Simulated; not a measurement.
# CH3AlZn: atomisation energy in Python

Wanted for CH3AlZn: an atomisation energy. SMILES: [CH2]1[AlH][Zn]1.

Computed with an electronic-structure code, driven from Python. Level of theory: CCSD(T)/6-31G*.

## (1) The system

Bond lengths: C1–Al2 1.971 Å, C1–Zn3 1.792 Å, Al2–Zn3 2.315 Å, C1–H4 1.047 Å, C1–H5 1.173 Å, Al2–H6 1.601 Å. Angles: C1–Al2–Zn3 48.6°, C1–Al2–H6 151.1°, Zn3–Al2–H6 160.3°, Al2–C1–Zn3 75.8°, Al2–C1–H4 110.5°, Al2–C1–H5 108.2°, Zn3–C1–H4 124.6°, Zn3–C1–H5 119.8°, H4–C1–H5 110.2°, C1–Zn3–Al2 55.6°.

No structure file is read: the coordinates are typed or built in the script.

## (2) The code

run_tae.py

```python
"""Atomisation energy of CH3AlZn at the given geometry."""

from collections import Counter

import dft as az

BASIS_SET = "6-31G*"
METHOD = "ccsd_t"


def energy(molecule, charge=0, unpaired=0):
    calc = molecule.calculation().basis(gaussian=BASIS_SET).correlation(METHOD)
    if charge:
        calc = calc.charge(charge)
    if unpaired:
        calc = calc.spin("collinear", total=unpaired)
    return calc.run(threads=1, pin="off").report["free_energy_ev"]

geometry_ang = [
    ("C", (-0.3864, -0.3536, -0.669)),
    ("Al", (0.5784, 0.3963, 0.8778)),
    ("Zn", (1.2097, 0.1195, -1.3322)),
    ("H", (-0.6814, -1.3391, -0.4746)),
    ("H", (-1.3263, 0.3177, -0.8751)),
    ("H", (0.648, 0.7952, 2.427)),
]
molecule = az.Crystal.molecule()
for symbol, xyz in geometry_ang:
    molecule = molecule.atom(symbol, xyz)

# Hund ground states
unpaired = {"C": 2, "Al": 1, "Zn": 0, "H": 1}
counts = Counter(site.symbol for site in molecule.cartesian_sites)
atom_energy = {s: energy(az.Crystal.molecule().atom(s, (0, 0, 0)), 0, unpaired[s]) for s in counts}
whole = energy(molecule, 0, 0)
for s, e in atom_energy.items():
    print(f"{s:2s} x{counts[s]}  {e:14.5f} eV")
print(f"CH3AlZn: {whole:.5f} eV")
split = sum(counts[s] * e for s, e in atom_energy.items()) - whole
print(f"atomisation energy (no zero-point term): {96.485332 * split:.1f} kJ/mol, {split / sum(counts.values()):.3f} eV an atom")
```

## (3) The input behind the calls

The package turns the script's settings into the engine's input (first run):

```yaml
crystal:
  periodic: [false, false, false]
  atoms:
    - { symbol: C, position_ang: [0.0, 0.0, 0.0] }
basis:
  gaussian:
    orbitals: "6-31G*"
magnetization:
  spin_polarized: true
  initial_magnetization: 2.0
correlation:
  method: ccsd_t
```

## (4) Launch

Started as:

```
$ python run_tae.py
```

Output:

```text
C  x1     -1027.30433 eV
Al x1     -6582.47151 eV
Zn x1    -48375.67032 eV
H  x3       -13.55761 eV
CH3AlZn: -56039.03882 eV
atomisation energy (no zero-point term): 1246.6 kJ/mol, 2.153 eV an atom
```

Wall time 13 s (1 thread of Arm Neoverse N1, shared host); peak memory 0.28 GiB.

## (5) What changed from run to run

The engine's inputs for some of the other runs:

Run 2, against run 1:

```diff
@@ -4 +4 @@
-    - { symbol: C, position_ang: [0.0, 0.0, 0.0] }
+    - { symbol: Al, position_ang: [0.0, 0.0, 0.0] }
@@ -10 +10 @@
-  initial_magnetization: 2.0
+  initial_magnetization: 1.0
```

Run 3, against run 1:

```diff
@@ -4 +4 @@
-    - { symbol: C, position_ang: [0.0, 0.0, 0.0] }
+    - { symbol: Zn, position_ang: [0.0, 0.0, 0.0] }
@@ -8,3 +7,0 @@
-magnetization:
-  spin_polarized: true
-  initial_magnetization: 2.0
```

Run 4, against run 1:

```diff
@@ -4 +4 @@
-    - { symbol: C, position_ang: [0.0, 0.0, 0.0] }
+    - { symbol: H, position_ang: [0.0, 0.0, 0.0] }
@@ -10 +10 @@
-  initial_magnetization: 2.0
+  initial_magnetization: 1.0
```

## (6) Run by run

From the records of these 5 runs:

```csv
run,system,unpaired or total moment,energy (eV),<S²>,iterations in all,CPU time (s)
1,C,2,-1027.3043,2.00,66,0.24
2,Al,1,-6582.4715,0.76,77,0.29
3,Zn,not set,-48375.6703,0.00,9,0.57
4,H,1,-13.5576,0.75,14,0.05
5,CH3AlZn,not set,-56039.0388,0.00,104,11
```

Totals carry meaning only in balanced differences at one level of theory.

## (7) What came out

| quantity | value |
| --- | --- |
| atomisation energy, no zero point | 1246.6 kJ/mol |
| runs compared | 5 |

What this shows: Zero-point motion and spin-orbit terms of the atoms are left out, and both would lower it. 1246.6 kJ/mol from the electronic energies, without the zero-point term. Notes:
- The geometry is a force-field or estimated start, not a minimum of this method, and the basis set is short of its limit. All parts are taken at fixed geometry, without zero-point energy.
- In double-zeta sets correlated atomisation energies come out some 10 to 15 % low.
